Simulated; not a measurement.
# YbGe2H6: one candidate of a structure search, part 3 of 3

The task: take a trial cell of YbGe2H6 to zero force and stress.

DFT PBE, scalar-relativistic, plane waves, PAW. The steps go on from the part before.

## Step 4: Spin check on a coarse mesh

The input, input.yaml:

```yaml
crystal:
  lattice:
    - [0.0, 3.5825832313, 3.5825832313]
    - [3.5825832313, 0.0, 3.5825832313]
    - [3.5825832313, 3.5825832313, 0.0]
  atoms:
    - { symbol: Yb, position: [0.0, 0.0, 0.0], spin: 1.0 }
    - { symbol: Ge, position: [0.25, 0.25, 0.25] }
    - { symbol: Ge, position: [0.75, 0.75, 0.75] }
    - { symbol: H, position: [0.7194964796, 0.2805035204, 0.2805035204] }
    - { symbol: H, position: [0.2805035204, 0.7194964796, 0.2805035204] }
    - { symbol: H, position: [0.2805035204, 0.7194964796, 0.7194964796] }
    - { symbol: H, position: [0.7194964796, 0.2805035204, 0.7194964796] }
    - { symbol: H, position: [0.2805035204, 0.2805035204, 0.7194964796] }
    - { symbol: H, position: [0.7194964796, 0.7194964796, 0.2805035204] }
basis:
  ecutwfc: 420
kpoints:
  mp_grid: { grid: [4, 4, 4] }
hamiltonian:
  xc: pbe
scf:
  occupations: { method: gaussian, width: 0.1 }
  lower_state_search: "off"
output:
  forces: true
  stress: true
  eigenvalues: true
  populations: true
magnetization:
  spin_polarized: true
```

Started as:

```console
> dft run input.yaml --threads 1 --pin off --max-ram 2048MiB --backend cpu --events-out ev --progress --plain --runs-dir out
```

Standard output, cut to the lines that bear on the results:

```text
[...]
SCF converged after 28 iterations
Magnetization: 0.0962 μB (29.0481 up, 28.9519 down)
Absolute magnetization: 0.0991 μB (∫|ρ↑−ρ↓|, with the PAW one-centre terms)
Spin contamination: 0.0008 ħ² per cell (⟨S²⟩ above its minimum at these occupations)
[...]
Free energy (F): -22475.276678 eV
[...]
E sigma→0 (E₀):  -22475.267913 eV
Entropy (-TS):   -0.017529 eV (-1.948 meV/atom)
Fermi energy:    7.918691 eV
[...]
--- Band table (eV; the first three rows and the last of 16) ---
[...]
--- Löwdin populations: 9 sites ---
  site symbol       q [e]    m [muB]
     0     Yb     24.6319     0.0750
     1     Ge     13.5028     0.0047
     2     Ge     13.5028     0.0047
     3      H      1.0448     0.0019
     4      H      1.0448     0.0019
     5      H      1.0448     0.0019
     6      H      1.0448     0.0019
     7      H      1.0448     0.0019
     8      H      1.0448     0.0019
  spilling = 0.001617 (of n_electrons = 58.000000)
```

It took 12 s on 1 thread of Arm Neoverse V1, shared host; peak memory 0.38 GiB.

Site by site:

```
atom  moment in the atom's sphere (μB)  Löwdin electrons
 Yb1                              0.08             24.63
 Ge2                              0.00             13.50
 Ge3                              0.00             13.50
  H4                              0.00              1.04
  H5                              0.00              1.04
  H6                              0.00              1.04
  H7                              0.00              1.04
  H8                              0.00              1.04
  H9                              0.00              1.04
```

The same cell is solved with trial moments on Yb. The largest site moment that stays is 0.08 μB and the cell's total 0.10 μB. The workflow keeps spin only above 0.25 μB on a site, so the next run goes without spin.

## Step 5: Relaxation on the finer mesh

The end of the coarse run is made exact in the group found at a tolerance of 0.06 Å and reduced to its primitive cell.

input.yaml: that of step 4 with these lines changed.

```diff
@@ -6,3 +6,3 @@
   atoms:
-    - { symbol: Yb, position: [0.0, 0.0, 0.0], spin: 1.0 }
+    - { symbol: Yb, position: [0.0, 0.0, 0.0] }
     - { symbol: Ge, position: [0.25, 0.25, 0.25] }
@@ -18,3 +18,3 @@
 kpoints:
-  mp_grid: { grid: [4, 4, 4] }
+  mp_grid: { grid: [10, 10, 10] }
 hamiltonian:
@@ -23,3 +23,2 @@
   occupations: { method: gaussian, width: 0.1 }
-  lower_state_search: "off"
 output:
@@ -28,4 +27,10 @@
   eigenvalues: true
-  populations: true
-magnetization:
-  spin_polarized: true
+  write_density: true
+  write_potential: true
+  elf: true
+  volumetric_format: npy
+relax:
+  adjacent_minimum: "off"
+  f_tol: 0.01
+  max_steps: 80
+  cell: { stress_tol: 0.05 }
```

Started as:

```console
> dft run input.yaml --threads 1 --pin off --max-ram 2048MiB --backend cpu --events-out ev --progress --plain --runs-dir out
```

Standard output:

```text
Warning: RAYON_NUM_THREADS=1 ignored (pool sized by the plan → 1); use --threads N
[... 10 set-up lines as earlier in the session ...]
Crystal: 9 atoms, lattice volume = 91.964 Å³
Basis set: ecut = 420 eV, 1807 PW (Γ), exchange–correlation on 72×72×72 points (8 copies of the dense FFT grid, shifted against one another)
Bands: 38, of which v1, the nominal top of the filled ones, is band 29 counted from 1 (28 counted from 0)
[... 1 set-up line as earlier in the session ...]
Space group: Fm-3m (ITA 225), of the structure as read, at distance tolerance 4.5e-5 Å
k-points: 47 of 1000
[... 10 set-up lines as earlier in the session ...]
SCF iter   1: F=—  HF=-22475.265523 eV  |F-HF|=—  |Δ(HF+E_count)|=         —  Δρ=9.80e-3  dr2=1.45e-1  ethr=1.77e-3  ⟨swp⟩=6.3  Hψ=7282  notcnv=0  defer=1
preconditioner: auto → Kerker (q_TF=auto, 2.527 Å⁻¹)  [metal: Δε(μ)=0.044 eV  Ē_g=16.702 eV  σ=0.100 eV  W_gap=0.24  n_scr=26 (ndim 8)  ℏωp=29.0 eV  f_vac=0.000  D(μ)=3.23/eV (n_scr^D=26)]
SCF iter   2: F=—  HF=-22475.256506 eV  |F-HF|=—  |Δ(HF+E_count)|=   9.02e-3  Δρ=5.53e-3  dr2=5.36e-2  ethr=2.50e-4  ⟨swp⟩=1.6  Hψ=2431  notcnv=0  defer=3
SCF iter   3: F=—  HF=-22475.250054 eV  |F-HF|=—  |Δ(HF+E_count)|=   6.45e-3  Δρ=1.25e-3  dr2=1.40e-3  ethr=9.23e-5  ⟨swp⟩=2.0  Hψ=2167  notcnv=0  defer=3
SCF iter   4: F=—  HF=-22475.249655 eV  |F-HF|=—  |Δ(HF+E_count)|=   3.99e-4  Δρ=4.02e-4  dr2=3.95e-4  ethr=2.41e-6  ⟨swp⟩=2.1  Hψ=3115  notcnv=0  defer=3
SCF iter   5: F=—  HF=-22475.249582 eV  |F-HF|=—  |Δ(HF+E_count)|=   7.31e-5  Δρ=2.19e-4  dr2=6.27e-5  ethr=6.82e-7  ⟨swp⟩=2.0  Hψ=2847  notcnv=0  defer=3
SCF iter   6: F=—  HF=-22475.249575 eV  |F-HF|=—  |Δ(HF+E_count)|=   7.68e-6  Δρ=1.04e-4  dr2=1.34e-5  ethr=1.08e-7  ⟨swp⟩=2.2  Hψ=2773  notcnv=0  defer=3
SCF iter   7: F=—  HF=-22475.249577 eV  |F-HF|=—  |Δ(HF+E_count)|=   2.26e-6  Δρ=2.76e-5  dr2=1.39e-6  ethr=2.31e-8  ⟨swp⟩=2.1  Hψ=2964  notcnv=0  defer=3
SCF iter   8: F=—  HF=-22475.249577 eV  |F-HF|=—  |Δ(HF+E_count)|=   6.62e-7  Δρ=1.41e-5  dr2=1.85e-7  ethr=2.40e-9  ⟨swp⟩=2.0  Hψ=2393  notcnv=0  defer=3
SCF iter   9: F=—  HF=-22475.249577 eV  |F-HF|=—  |Δ(HF+E_count)|=   1.57e-8  Δρ=3.23e-6  dr2=1.01e-8  ethr=1.72e-10  ⟨swp⟩=15.2  Hψ=17546  notcnv=0
SCF iter  10: F=-22475.249577 eV  HF=-22475.249577 eV  |F-HF|=1.28e-9  |Δ(HF+E_count)|=   8.83e-9  Δρ=9.77e-7  dr2=7.83e-10  ethr=1.75e-11  ⟨swp⟩=8.3  Hψ=10830  notcnv=0
SCF 1 converged in 10 iterations: F = -22475.249577 eV  dr2 = 7.83e-10
relax step   1: F+E_penalty+E_count = -22475.24957745 eV  Δ(F+E_penalty+E_count) = +0.000e0 eV  max|allowed force component| = 7.003e-3 eV/Å  Δτ_max = 0.0000 Å  P = +0.351 GPa  Ω = 91.964 Å³  (10 SCF iters, dr2 threshold 1.00e-7 eV, accepted)
Crystal: 9 atoms, lattice volume = 93.115 Å³
Basis set: ecut = 420 eV, 1837 PW (Γ), exchange–correlation on 72×72×72 points (8 copies of the dense FFT grid, shifted against one another)
[... 2 set-up lines as earlier in the session ...]
iter 1 solved again at ethr=3.71e-5 eV; its pass at ethr=3.10e-3 eV (dr2=2.15e-2 eV) is discarded
SCF iter   1: F=—  HF=-22475.250213 eV  |F-HF|=—  |Δ(HF+E_count)|=         —  Δρ=4.82e-3  dr2=1.98e-2  ethr=3.71e-5  ⟨swp⟩=2.0  Hψ=7470  notcnv=0
preconditioner: auto → Kerker (q_TF=auto, 2.521 Å⁻¹)  [metal: Δε(μ)=0.037 eV  Ē_g=16.683 eV  σ=0.100 eV  W_gap=0.20  n_scr=26 (ndim 8)  ℏωp=28.8 eV  f_vac=0.000  D(μ)=3.50/eV (n_scr^D=26)]
SCF iter   2: F=—  HF=-22475.249142 eV  |F-HF|=—  |Δ(HF+E_count)|=   1.07e-3  Δρ=2.01e-3  dr2=3.55e-3  ethr=3.41e-5  ⟨swp⟩=1.2  Hψ=1799  notcnv=0
SCF iter   3: F=—  HF=-22475.248859 eV  |F-HF|=—  |Δ(HF+E_count)|=   2.84e-4  Δρ=4.10e-4  dr2=1.75e-4  ethr=6.11e-6  ⟨swp⟩=2.0  Hψ=2184  notcnv=0
SCF iter   4: F=—  HF=-22475.248836 eV  |F-HF|=—  |Δ(HF+E_count)|=   2.28e-5  Δρ=7.88e-5  dr2=4.50e-6  ethr=3.02e-7  ⟨swp⟩=2.0  Hψ=2946  notcnv=0
SCF iter   5: F=—  HF=-22475.248840 eV  |F-HF|=—  |Δ(HF+E_count)|=   3.72e-6  Δρ=2.76e-5  dr2=7.51e-7  ethr=7.77e-9  ⟨swp⟩=2.0  Hψ=3156  notcnv=0
SCF iter   6: F=—  HF=-22475.248839 eV  |F-HF|=—  |Δ(HF+E_count)|=   6.15e-7  Δρ=1.38e-5  dr2=3.18e-7  ethr=5.30e-10  ⟨swp⟩=11.9  Hψ=17371  notcnv=0
SCF iter   7: F=—  HF=-22475.248839 eV  |F-HF|=—  |Δ(HF+E_count)|=   1.49e-7  Δρ=5.84e-6  dr2=4.66e-8  ethr=5.30e-10  ⟨swp⟩=11.9  Hψ=16439  notcnv=0
SCF iter   8: F=-22475.248839 eV  HF=-22475.248839 eV  |F-HF|=9.48e-8  |Δ(HF+E_count)|=   6.86e-8  Δρ=3.29e-6  dr2=1.20e-8  ethr=8.04e-11  ⟨swp⟩=9.6  Hψ=12449  notcnv=0
SCF 2 converged in 8 iterations: F = -22475.248839 eV  dr2 = 1.20e-8
relax step   2: F+E_penalty+E_count = -22475.24883910 eV  Δ(F+E_penalty+E_count) = +7.383e-4 eV  max|allowed force component| = 3.279e-3 eV/Å  Δτ_max = 0.0033 Å  P = -0.255 GPa  Ω = 93.115 Å³  energy of the carried Pulay correction = -1.026e-3 eV  (8 SCF iters, dr2 threshold 3.08e-7 eV, accepted)
Crystal: 9 atoms, lattice volume = 92.617 Å³
iter 1 solved again at ethr=6.86e-6 eV; its pass at ethr=3.10e-3 eV (dr2=3.98e-3 eV) is discarded
SCF iter   1: F=—  HF=-22475.249916 eV  |F-HF|=—  |Δ(HF+E_count)|=         —  Δρ=2.12e-3  dr2=3.84e-3  ethr=6.86e-6  ⟨swp⟩=2.0  Hψ=7048  notcnv=0
preconditioner: auto → Kerker (q_TF=auto, 2.524 Å⁻¹)  [metal: Δε(μ)=0.009 eV  Ē_g=16.677 eV  σ=0.100 eV  W_gap=0.05  n_scr=26 (ndim 8)  ℏωp=28.9 eV  f_vac=0.000  D(μ)=3.69/eV (n_scr^D=26)]
SCF iter   2: F=—  HF=-22475.249723 eV  |F-HF|=—  |Δ(HF+E_count)|=   1.94e-4  Δρ=9.24e-4  dr2=7.56e-4  ethr=6.62e-6  ⟨swp⟩=1.0  Hψ=1786  notcnv=0
SCF iter   3: F=—  HF=-22475.249671 eV  |F-HF|=—  |Δ(HF+E_count)|=   5.15e-5  Δρ=1.75e-4  dr2=3.34e-5  ethr=1.30e-6  ⟨swp⟩=1.6  Hψ=1860  notcnv=0
SCF iter   4: F=—  HF=-22475.249665 eV  |F-HF|=—  |Δ(HF+E_count)|=   6.38e-6  Δρ=2.71e-5  dr2=7.12e-7  ethr=5.75e-8  ⟨swp⟩=2.0  Hψ=2857  notcnv=0
SCF iter   5: F=—  HF=-22475.249665 eV  |F-HF|=—  |Δ(HF+E_count)|=   4.96e-7  Δρ=1.30e-5  dr2=1.22e-7  ethr=1.23e-9  ⟨swp⟩=2.1  Hψ=3168  notcnv=0
SCF iter   6: F=-22475.249665 eV  HF=-22475.249665 eV  |F-HF|=6.78e-9  |Δ(HF+E_count)|=   1.66e-7  Δρ=5.02e-6  dr2=3.86e-8  ethr=2.10e-10  ⟨swp⟩=10.6  Hψ=13932  notcnv=0
SCF 3 converged in 6 iterations: F = -22475.249665 eV  dr2 = 3.86e-8
relax step   3: F+E_penalty+E_count = -22475.24966529 eV  Δ(F+E_penalty+E_count) = -8.262e-4 eV  max|allowed force component| = 6.332e-4 eV/Å  Δτ_max = 0.0017 Å  P = -0.004 GPa  Ω = 92.617 Å³  energy of the carried Pulay correction = -5.835e-4 eV  (6 SCF iters, dr2 threshold 1.62e-7 eV, accepted)
[... 1 set-up line as earlier in the session ...]
iter 1 solved again at ethr=2.26e-8 eV; its pass at ethr=3.10e-3 eV (dr2=1.31e-5 eV) is discarded
SCF iter   1: F=—  HF=-22475.249925 eV  |F-HF|=—  |Δ(HF+E_count)|=         —  Δρ=2.21e-4  dr2=1.01e-6  ethr=2.26e-8  ⟨swp⟩=4.8  Hψ=13765  notcnv=0
preconditioner: auto → Kerker (q_TF=auto, 2.524 Å⁻¹)  [metal: Δε(μ)=0.037 eV  Ē_g=16.684 eV  σ=0.100 eV  W_gap=0.20  n_scr=26 (ndim 8)  ℏωp=28.9 eV  f_vac=0.000  D(μ)=3.62/eV (n_scr^D=26)]
SCF iter   2: F=—  HF=-22475.250171 eV  |F-HF|=—  |Δ(HF+E_count)|=   2.46e-4  Δρ=1.12e-4  dr2=2.73e-7  ethr=1.74e-9  ⟨swp⟩=1.6  Hψ=1994  notcnv=0
SCF iter   3: F=—  HF=-22475.250256 eV  |F-HF|=—  |Δ(HF+E_count)|=   8.53e-5  Δρ=3.04e-6  dr2=5.18e-9  ethr=4.70e-10  ⟨swp⟩=2.1  Hψ=2606  notcnv=0
SCF iter   4: F=—  HF=-22475.250257 eV  |F-HF|=—  |Δ(HF+E_count)|=   3.58e-8  Δρ=1.56e-6  dr2=2.99e-9  ethr=8.94e-12  ⟨swp⟩=2.3  Hψ=3271  notcnv=0
SCF iter   5: F=—  HF=-22475.250257 eV  |F-HF|=—  |Δ(HF+E_count)|=  6.69e-10  Δρ=8.20e-7  dr2=7.39e-10  ethr=5.15e-12  ⟨swp⟩=2.0  Hψ=2487  notcnv=0
SCF iter   6: F=—  HF=-22475.250257 eV  |F-HF|=—  |Δ(HF+E_count)|=  9.39e-10  Δρ=4.35e-7  dr2=1.99e-10  ethr=1.27e-12  ⟨swp⟩=2.0  Hψ=3116  notcnv=0
SCF iter   7: F=-22475.250257 eV  HF=-22475.250257 eV  |F-HF|=7.28e-12  |Δ(HF+E_count)|=  6.62e-10  Δρ=1.15e-7  dr2=1.81e-11  ethr=1.00e-12  ⟨swp⟩=6.8  Hψ=8941  notcnv=0
SCF 4 converged in 7 iterations: F = -22475.250257 eV  dr2 = 1.81e-11
relax step   4: F+E_penalty+E_count = -22475.25025653 eV  Δ(F+E_penalty+E_count) = -5.912e-4 eV  max|allowed force component| = 6.103e-4 eV/Å  Δτ_max = 0.0000 Å  P = -0.000 GPa  Ω = 92.617 Å³  stress off target by 4.29e-4 GPa  SCF on the basis re-selected at this cell (its energy is not comparable with the rows above)  (7 SCF iters)
basis re-selected at this cell: Δ(F+E_penalty+E_count) = -5.912e-4 eV, ΔP = +0.004 GPa vs the last step (what re-selecting the basis moved, of the pressure what is left beyond the Pulay correction that the steps carried, after the strain that the cell walked since its last selection, with what the two solves' SCF thresholds leave and, on support functions, any second-order correction that the steps lacked; it is no measure of the basis error at this ecutwfc). This SCF's stress stands 4.29e-4 GPa from its target on what of the cell is left free (relax.cell.stress_tol is 5.00e-2 GPa) and its largest allowed force component is 6.10e-4 eV/Å (relax.f_tol is 1.00e-2 eV/Å): within both
SCF converged after 7 iterations
Free energy (F): -22475.250257 eV
Harris-Foulkes:  -22475.250257 eV  (|F-HF|=7.28e-12)
Internal energy: -22475.232134 eV  (E = F + TS)
E sigma→0 (E₀):  -22475.241195 eV
Entropy (-TS):   -0.018123 eV (-2.014 meV/atom)
Fermi energy:    7.879107 eV
--- Per-component energies (eV) ---
  E_band       = -345.859928
  E_kinetic    = 666.421716
  E_local      = -11371.138497  (includes V_loc(G=0)·N_el)
  E_nonlocal   = 1353.521632
  E_hartree    = 4940.944549
  E_xc         = -372.234509
  E_vxc        = -407.128559  (∫ρ·V_xc dr)
  E_paw        = -11370.234959  (= ΣΔE_a)
  E_vpaw       = -469.419375  (= ΣTr[D̂ρ^β])
  E_aug_tail   = -0.005721  (compensation charges beyond the density's cutoff)
  E_ewald      = -6322.506345
  E_smearing   = -0.018123  (= −TS)
  E_closure    = 0.000000  (closes the sum)
  Σ components = -22475.250257   (vs F -22475.250257, Δ=0.00e0)
--- Forces (eV/Å), atoms counted from 1 ---
  atom   1  Yb     0.00000000     0.00000000    -0.00000000
  atom   2  Ge    -0.00000000    -0.00000000    -0.00000000
  atom   3  Ge     0.00000000     0.00000000     0.00000000
  atom   4  H     -0.00061032     0.00000000     0.00000000
  atom   5  H      0.00000000    -0.00061032     0.00000000
  atom   6  H      0.00061032    -0.00000000    -0.00000000
  atom   7  H     -0.00000000     0.00061032     0.00000000
  atom   8  H      0.00000000     0.00000000    -0.00061032
  atom   9  H     -0.00000000    -0.00000000     0.00061032
  max |Σ_I F_I| component: 3.22e-17 eV/Å
--- Stress (GPa, compression-positive) ---
       -0.000429      -0.000000      -0.000000
       -0.000000      -0.000429       0.000000
       -0.000000       0.000000      -0.000429
  P = ⅓ Tr σ = -0.0004 GPa (-0.004 kbar)
--- Band table (eV; the first three rows and the last of 47) ---
  k-point 0: bands = ["-42.8121", "-16.8146", "-16.8146", "-16.8146", "-16.8079", "-16.8079", "-16.7956", "-16.7956", "-16.7956", "-16.7843", "-16.7843", "-15.0799", "-15.0799", "-15.0799", "-2.5683", "1.9069", "6.1290", "6.1290", "6.1290", "6.2188", "6.2188", "6.2188", "6.2601", "6.2601", "7.3662", "7.4975", "7.4975", "7.4975", "7.6032", "7.7134", "7.7134", "7.7134", "10.0565", "10.0565", "10.0565", "14.4976", "16.2678", "16.2678"]
  k-point 1: bands = ["-42.8121", "-16.8141", "-16.8141", "-16.8133", "-16.8073", "-16.8073", "-16.7960", "-16.7959", "-16.7959", "-16.7849", "-16.7849", "-15.0835", "-15.0805", "-15.0805", "-2.4778", "1.7601", "5.4554", "5.6717", "5.6717", "6.2207", "6.2207", "6.7281", "6.7281", "6.7627", "7.2989", "7.4976", "7.5001", "7.5001", "7.6091", "7.7781", "7.7781", "7.8355", "10.1176", "10.1176", "10.2824", "14.8019", "16.1753", "16.1753"]
  k-point 2: bands = ["-42.8121", "-16.8126", "-16.8126", "-16.8099", "-16.8056", "-16.8056", "-16.7971", "-16.7966", "-16.7966", "-16.7866", "-16.7866", "-15.0927", "-15.0820", "-15.0820", "-2.2122", "1.3595", "4.8865", "5.2078", "5.2078", "6.2980", "6.2980", "6.4246", "7.0917", "7.0917", "7.4144", "7.4979", "7.5084", "7.5084", "7.6085", "8.0030", "8.0030", "8.5360", "10.2867", "10.2867", "10.9778", "15.3512", "15.9205", "15.9205"]
  k-point 46: bands = ["-42.8119", "-16.8071", "-16.8035", "-16.8028", "-16.8028", "-16.8014", "-16.8012", "-16.7982", "-16.7967", "-16.7916", "-16.7886", "-15.1079", "-15.1018", "-15.0951", "-0.1678", "0.1465", "1.9054", "2.7517", "5.3943", "6.0325", "6.4510", "6.9462", "7.3970", "7.4362", "7.4659", "7.5007", "7.5112", "7.5233", "7.5933", "9.7519", "10.7540", "11.2786", "11.2808", "11.5902", "12.7806", "14.2887", "14.3333", "15.0338"]
--- Relaxed structure (3 steps of the walk, 3 accepted, 1 SCFs on fresh bases) ---
  F+E_penalty+E_count = -22475.25025653 eV   max|allowed force component| = 6.103e-4 eV/Å   (the final SCF, on the basis selected at the relaxed cell)
  cell:  # Å, volume = 92.6172 Å³
    - [-4.840603431250811e-34, 3.591042022467757, 3.591042022467757]
    - [3.591042022467757, -6.114446439474708e-34, 3.591042022467757]
    - [3.591042022467757, 3.591042022467757, -2.038148813158236e-34]
  atoms:
    - { symbol: Yb, position: [-5.245151405584941e-35, 7.261081483176306e-35, 3.6274297383819934e-35] }
    - { symbol: Ge, position: [0.25, 0.25, 0.25] }
    - { symbol: Ge, position: [0.7500000000000001, 0.7500000000000001, 0.7500000000000001] }
    - { symbol: H, position: [0.7197191251715152, 0.2802808748284849, 0.28028087482848485] }
    - { symbol: H, position: [0.2802808748284849, 0.7197191251715152, 0.28028087482848485] }
    - { symbol: H, position: [0.28028087482848474, 0.7197191251715153, 0.7197191251715154] }
    - { symbol: H, position: [0.7197191251715153, 0.28028087482848474, 0.7197191251715154] }
    - { symbol: H, position: [0.2802808748284849, 0.2802808748284849, 0.7197191251715152] }
    - { symbol: H, position: [0.7197191251715153, 0.7197191251715153, 0.28028087482848474] }
```

It took 58 s on 1 thread of Arm Neoverse V1, shared host; peak memory 0.46 GiB.

The steps of the relaxation:

| step | energy from step 1 (eV/cell) | largest force component (eV/Å) | pressure (GPa) | volume (Å³) |
| --- | --- | --- | --- | --- |
| 1 | 0.0000 | 0.0070 | 0.35 | 91.96 |
| 2 | 0.0007 | 0.0033 | -0.25 | 93.12 |
| 3 | -0.0001 | 0.0006 | 0.00 | 92.62 |
| 4 | -0.0007 | 0.0006 | 0.00 | 92.62 |

Step 1 is the start. Step 4 repeats the geometry before it on a plane-wave basis chosen anew for that cell, so its energy need not be comparable with the rows above.

Lengths and angles in the start's conventional setting:

|  | before | after | change |
| --- | --- | --- | --- |
| a (Å) | 7.165 | 7.182 | +0.2 % |
| b (Å) | 7.165 | 7.182 | +0.2 % |
| c (Å) | 7.165 | 7.182 | +0.2 % |
| volume (Å³/atom) | 10.22 | 10.29 | +0.7 % |
| shortest distance (Å) | 2.010 | 2.013 | +0.2 % |
| space group (0.01 Å) | Fm-3m | Fm-3m | same |

Forces and stress were held to the start's 48 operations: a distortion of lower symmetry was not tested.

The maps below are laid out on this run's own conventional cell (a, b, c = 7.182, 7.182, 7.182 Å).

Density in a lattice plane of the grid's cell (edges 7.18 and 7.18 Å, at 0.000 of the third edge), which holds Yb and H.

Ten even steps from ' ' (0.03 e/Å³) to '@' (40.50 e/Å³):
```
++--                                          --
                                                
                                                
                                                
                                                
                                                
                                                
                                                
                      --++--                    
                    ..**@@**..                  
                      --++--                    
                                                
                                                
                                                
                                                
                                                
                                                
                                                
++--                                          --
@@**..                                      ..**
```
Columns run along the first of these edges and rows up along the second, over one cell in 24 and 20 even steps from the bottom left corner. Atoms in the plane (fractional): Yb at (0.00, 0.00), Yb at (0.50, 0.50), H at (0.28, 0.00), H at (0.78, 0.50), H at (0.22, 0.50), H at (0.72, 0.00), H at (0.00, 0.28), H at (0.50, 0.78), H at (0.00, 0.72), H at (0.50, 0.22).

ELF in the same plane.

Ten even steps from '0' (0.02) to '9' (1.00):
```
777317999500000599971377
763114774102320147741136
321001221148985112210012
764211111489998411111246
999411111499999411111499
998411111246764211111489
984112210012321001221158
320147741136763114774102
000599971377777317999500
001799982477577428999710
000599971377777317999500
320147741136763114774102
985112210012321001221148
998411111246764211111489
999411111499999411111499
764211111489998411111246
321001221158984112210012
763114774102320147741136
777317999500000599971377
577428999710001799982477
```
Columns run along the first of these edges and rows up along the second, over one cell in 24 and 20 even steps from the bottom left corner. Atoms in the plane (fractional): Yb at (0.00, 0.00), Yb at (0.50, 0.50), H at (0.28, 0.00), H at (0.78, 0.50), H at (0.22, 0.50), H at (0.72, 0.00), H at (0.00, 0.28), H at (0.50, 0.78), H at (0.00, 0.72), H at (0.50, 0.22).

Both are smooth fields of the valence electrons: close to the nuclei they are not physical.

The highest ELF values outside the cores: 1.00 at H; 0.46 beside Ge, off the lines to its neighbours, 1.0 Å from Ge.

## Step 6: Summary of results

This closing draws on all 3 parts. Changes of volume or cell count from the first structure of part 1.

| quantity | value |
| --- | --- |
| symmetry at the end (tolerance 0.05 Å) | space group Fm-3m (No. 225) |
| conventional cell | a = 7.182 Å, b = 7.182 Å, c = 7.182 Å, α = 90.00°, β = 90.00°, γ = 90.00° |
| volume | 10.29 Å³/atom |
| energy over the elements (uncorrected; H, N, O, F and Cl as molecules) | +0.55 eV/atom |
| gap on the mesh | none (metal) |

What this shows: The space group Fm-3m (No. 225) is kept, and the volume per atom shrinks by 3.7 % from the first guess. With a positive formation energy it can't be a ground state. No finished test with a distortion of lower symmetry is shown, so the end may be a saddle point. The runs treat Yb without spin-orbit coupling. Where the f shell of Ce or Yb is open, it has no Hubbard U here, which places its levels poorly. Other magnetic orders were not searched.
